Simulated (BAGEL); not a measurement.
**C3H9Ga (trimethylgallium (TMGa)) at B3LYP/def2-SVP (density fitting with cc-pvqz-jkfit)**

What is the energy change on altering one bond length of C3H9Ga (trimethylgallium (TMGa)) at B3LYP/def2-SVP (density fitting with cc-pvqz-jkfit)? 

The calculation is run with BAGEL 1.2.2.

4 further runs of the same task are left out: 3 that didn't finish, 1 set aside as unsound or not needed.

### 1 The structure to begin with

The species is C3H9Ga (13 atoms), meant as a singlet with charge 0. SMILES: `C[Ga](C)C`. The shape is that of a PBE0-D4/def2-TZVP optimisation.

Bond lengths: C1–Ga2 1.976 Å, Ga2–C3 1.976 Å, Ga2–C4 1.976 Å, C1–H5 1.092 Å, C1–H6 1.096 Å, C1–H7 1.092 Å, C3–H8 1.092 Å, C3–H9 1.092 Å, C3–H10 1.096 Å, C4–H11 1.092 Å, C4–H12 1.096 Å, C4–H13 1.092 Å. Some angles: C1–Ga2–C3 119.7°, C1–Ga2–C4 120.1°, C3–Ga2–C4 120.1°, Ga2–C1–H5 111.9°, Ga2–C1–H6 109.2°, Ga2–C1–H7 112.2°, Ga2–C3–H8 111.9°, Ga2–C3–H9 112.2°, Ga2–C3–H10 109.2°, Ga2–C4–H11 112.0°.

### 2 A single-point energy at B3LYP/def2-SVP (density fitting with cc-pvqz-jkfit)

Input file input.json:

```json
{ "bagel": [

{
  "title": "molecule",
  "basis": "svp",
  "df_basis": "cc-pvqz-jkfit",
  "angstrom": true,
  "geometry": [
    { "atom": "C", "xyz": [   -0.386610,    1.662740,   -0.990030 ] },
    { "atom": "Ga", "xyz": [    0.030950,   -0.015220,   -0.033330 ] },
    { "atom": "C", "xyz": [    1.404300,   -0.017040,    1.387570 ] },
    { "atom": "C", "xyz": [   -0.984810,   -1.662120,   -0.433110 ] },
    { "atom": "H", "xyz": [    0.495980,    2.295540,   -1.105570 ] },
    { "atom": "H", "xyz": [   -1.118900,    2.235600,   -0.410630 ] },
    { "atom": "H", "xyz": [   -0.822360,    1.479540,   -1.974110 ] },
    { "atom": "H", "xyz": [    2.207150,    0.693340,    1.179140 ] },
    { "atom": "H", "xyz": [    1.838150,   -1.007150,    1.540450 ] },
    { "atom": "H", "xyz": [    0.944020,    0.286540,    2.334210 ] },
    { "atom": "H", "xyz": [   -1.317660,   -1.695390,   -1.472580 ] },
    { "atom": "H", "xyz": [   -1.882270,   -1.692900,    0.194460 ] },
    { "atom": "H", "xyz": [   -0.407960,   -2.563490,   -0.216480 ] }
  ]
},
{ "title": "ks", "xc_func": "b3lyp" },
{ "title": "print", "file": "orbitals.molden", "orbitals": true }

]}
```

Command:

```sh
$ BAGEL_NUM_THREADS=1 BAGEL input.json > input.out
```

The log of the run:

```text
* using 1 threads per process

  ===============================================================
  ===============================================================

  *** Geometry ***

  { "atom" : "C", "xyz" : [     -0.730587,      3.142123,     -1.870886 ] },
  { "atom" : "Ga", "xyz" : [      0.058487,     -0.028762,     -0.062985 ] },
  { "atom" : "C", "xyz" : [      2.653742,     -0.032201,      2.622127 ] },
  { "atom" : "C", "xyz" : [     -1.861021,     -3.140952,     -0.818459 ] },
  { "atom" : "H", "xyz" : [      0.937266,      4.337942,     -2.089225 ] },
  { "atom" : "H", "xyz" : [     -2.114415,      4.224672,     -0.775978 ] },
  { "atom" : "H", "xyz" : [     -1.554035,      2.795925,     -3.730527 ] },
  { "atom" : "H", "xyz" : [      4.170909,      1.310223,      2.228252 ] },
  { "atom" : "H", "xyz" : [      3.473600,     -1.903238,      2.911029 ] },
  { "atom" : "H", "xyz" : [      1.783939,      0.541482,      4.411018 ] },
  { "atom" : "H", "xyz" : [     -2.490017,     -3.203823,     -2.782773 ] },
  { "atom" : "H", "xyz" : [     -3.556975,     -3.199117,      0.367476 ] },
  { "atom" : "H", "xyz" : [     -0.770933,     -4.844294,     -0.409088 ] },

  Number of auxiliary basis functions:      995

  Since a DF basis is specified, we compute 2- and 3-index integrals:
    o Being stored without compression. Storage requirement is 0.113 GB

  Number of basis functions:      119
  Number of electrons      :       58

    * METHOD: MOLECULE                             0.73

  *** Kohn-Sham DFT ***

    * Removing 24435 points whose weight is below 1.00e-10
    * Grid points: 169343

  === Nuclear Repulsion ===
   270.3590132112

       - DIIS with orbital gradients will be used.

  === KS iteration (b3lyp / svp) ===
      0      -1964.25894711          0.07454728           0.72
      1      -1801.29686149          0.15724064           0.69
      2      -1960.12466704          0.06902614           0.68
      3      -1972.29622898          0.13775587           0.68
      4      -1973.22774201          0.13491659           0.68
      5      -1973.39634650          0.13503471           0.68
      6      -1973.19971980          0.13496943           0.69
      7      -1969.56258948          0.15007582           0.69
      8      -1967.20437243          0.09947469           0.69
      9      -2022.95572635          0.11343563           0.70
     10      -2040.47477374          0.05048502           0.71
     11      -1979.56226011          0.12525091           0.71
     12      -1981.65630750          0.12695724           0.70
     13      -1982.14219468          0.12588937           0.70
     14      -2032.07257483          0.08800046           0.70
     15      -2043.64562858          0.02765295           0.70
     16      -2043.60887629          0.02804052           0.69
     17      -2044.14913044          0.01348780           0.68
     18      -2044.29425300          0.00466207           0.69
     19      -2044.31137276          0.00072610           0.69
     20      -2044.31170296          0.00034880           0.69
     21      -2044.31179565          0.00007570           0.68
     22      -2044.31180022          0.00001706           0.69
     23      -2044.31180029          0.00001481           0.70
     24      -2044.31180046          0.00000058           0.69
     25      -2044.31180046          0.00000029           0.68
     26      -2044.31180046          0.00000006           0.70
     27      -2044.31180046          0.00000003           0.68
     28      -2044.31180046          0.00000001           0.68
     29      -2044.31180046          0.00000000           0.69
    * SCF iteration converged.

    * Permanent dipole moment:
           (    0.019854,    -0.008946,    -0.020969) a.u.

    * METHOD: KS                                  21.61

    * METHOD: PRINT                                0.02

  ===============================================================
```

Run time: 23 s. Hardware: 1 thread of AMD EPYC 9R45 (Zen 5), shared host; peak memory 0.95 GiB.

### 3 The distorted shape

Input file input.json:

```json
{ "bagel": [

{
  "title": "molecule",
  "basis": "svp",
  "df_basis": "cc-pvqz-jkfit",
  "angstrom": true,
  "geometry": [
    { "atom": "C", "xyz": [      -0.251975,       1.667358,      -1.084177 ] },
    { "atom": "Ga", "xyz": [       0.165585,      -0.010602,      -0.127477 ] },
    { "atom": "C", "xyz": [       1.538935,      -0.012422,       1.293423 ] },
    { "atom": "C", "xyz": [      -0.850175,      -1.657502,      -0.527257 ] },
    { "atom": "H", "xyz": [       0.630615,       2.300158,      -1.199717 ] },
    { "atom": "H", "xyz": [      -0.984265,       2.240218,      -0.504777 ] },
    { "atom": "H", "xyz": [      -0.687725,       1.484158,      -2.068257 ] },
    { "atom": "H", "xyz": [       2.341785,       0.697958,       1.084993 ] },
    { "atom": "H", "xyz": [       1.972785,      -1.002532,       1.446303 ] },
    { "atom": "H", "xyz": [       1.078655,       0.291158,       2.240063 ] },
    { "atom": "H", "xyz": [      -1.183025,      -1.690772,      -1.566727 ] },
    { "atom": "H", "xyz": [      -1.882270,      -1.692900,       0.194460 ] },
    { "atom": "H", "xyz": [      -0.273325,      -2.558872,      -0.310627 ] }
  ]
},

{
  "title": "ks",
  "xc_func": "b3lyp"
},

{
  "title": "print",
  "file": "orbitals.molden",
  "orbitals": true
}

]}
```

Command:

```sh
$ BAGEL_NUM_THREADS=1 BAGEL input.json > input.out
```

The log of the run:

```text
* using 1 threads per process

  ===============================================================
  ===============================================================

  *** Geometry ***

  { "atom" : "C", "xyz" : [     -0.476164,      3.150850,     -2.048798 ] },
  { "atom" : "Ga", "xyz" : [      0.312910,     -0.020035,     -0.240897 ] },
  { "atom" : "C", "xyz" : [      2.908166,     -0.023474,      2.444215 ] },
  { "atom" : "C", "xyz" : [     -1.606598,     -3.132225,     -0.996371 ] },
  { "atom" : "H", "xyz" : [      1.191690,      4.346669,     -2.267137 ] },
  { "atom" : "H", "xyz" : [     -1.859991,      4.233398,     -0.953890 ] },
  { "atom" : "H", "xyz" : [     -1.299612,      2.804652,     -3.908439 ] },
  { "atom" : "H", "xyz" : [      4.425332,      1.318949,      2.050340 ] },
  { "atom" : "H", "xyz" : [      3.728023,     -1.894511,      2.733117 ] },
  { "atom" : "H", "xyz" : [      2.038363,      0.550209,      4.233106 ] },
  { "atom" : "H", "xyz" : [     -2.235593,     -3.195096,     -2.960685 ] },
  { "atom" : "H", "xyz" : [     -3.556975,     -3.199117,      0.367476 ] },
  { "atom" : "H", "xyz" : [     -0.516509,     -4.835567,     -0.587000 ] },

  Number of auxiliary basis functions:      995

  Since a DF basis is specified, we compute 2- and 3-index integrals:
    o Being stored without compression. Storage requirement is 0.113 GB

  Number of basis functions:      119
  Number of electrons      :       58

    * METHOD: MOLECULE                             0.76

  *** Kohn-Sham DFT ***

    * Removing 24223 points whose weight is below 1.00e-10
    * Grid points: 169555

  === Nuclear Repulsion ===
   269.6114083964

       - DIIS with orbital gradients will be used.

  === KS iteration (b3lyp / svp) ===
      0      -1964.36018402          0.07401647           0.71
      1      -1801.32852156          0.15602948           0.71
      2      -1960.36122775          0.06880017           0.70
      3      -1972.46781868          0.13688378           0.78
      4      -1973.05878495          0.13394568           0.68
      5      -1973.67704367          0.13387377           0.70
      6      -1973.90674473          0.13369333           0.71
      7      -1970.78006986          0.14738170           0.85
      8      -1968.08361623          0.09558690           0.84
      9      -2041.97429713          0.04939374           0.76
     10      -1972.43108000          0.16282009           0.69
     11      -1975.07776050          0.15103878           0.68
     12      -1978.73628728          0.12911267           0.69
     13      -1978.10439185          0.12932568           0.69
     14      -2030.73794227          0.16736380           0.69
     15      -1975.65561971          0.11120111           0.69
     16      -2039.32250323          0.06314430           0.71
     17      -2036.18421213          0.07097699           0.69
     18      -2043.35709867          0.03929528           0.69
     19      -2044.14092323          0.01489381           0.70
     20      -2044.21644780          0.00962248           0.70
     21      -2044.28629825          0.00369968           0.68
     22      -2044.29879516          0.00167031           0.68
     23      -2044.30109190          0.00044542           0.69
     24      -2044.30122697          0.00019379           0.70
     25      -2044.30125709          0.00002089           0.70
     26      -2044.30125726          0.00001522           0.68
     27      -2044.30125742          0.00000198           0.68
     28      -2044.30125742          0.00000114           0.68
     29      -2044.30125742          0.00000035           0.68
     30      -2044.30125742          0.00000016           0.68
     31      -2044.30125742          0.00000003           0.68
     32      -2044.30125742          0.00000001           0.68
    * SCF iteration converged.

    * Permanent dipole moment:
           (   -0.018862,    -0.013849,     0.003503) a.u.

    * METHOD: KS                                  24.18

    * METHOD: PRINT                                0.02

  ===============================================================
```

It took 25 s on 1 thread of AMD EPYC 9R45 (Zen 5), shared host; peak memory 0.96 GiB.

### 4 Results

Level: B3LYP/def2-SVP (density fitting with cc-pvqz-jkfit).

| quantity | value |
| --- | --- |
| first shape: total energy | -2044.31180 Eh |
| first shape: dipole moment | 0.08 D |
| first shape: HOMO energy | -7.11 eV |
| first shape: LUMO energy | -0.73 eV |
| first shape: HOMO–LUMO gap | 6.38 eV |
| distorted shape: total energy | -2044.30126 Eh |
| distorted shape: dipole moment | 0.06 D |
| distorted shape: HOMO energy | -7.13 eV |
| distorted shape: LUMO energy | -0.76 eV |
| distorted shape: HOMO–LUMO gap | 6.37 eV |
| energy change with the C4–H12 bond stretched from 1.096 to 1.260 Å | 0.287 eV |

With the C4–H12 bond stretched from 1.096 to 1.260 Å the energy rises by 0.29 eV (27.7 kJ/mol). The first shape isn't relaxed at this level, so the change isn't measured from a minimum.
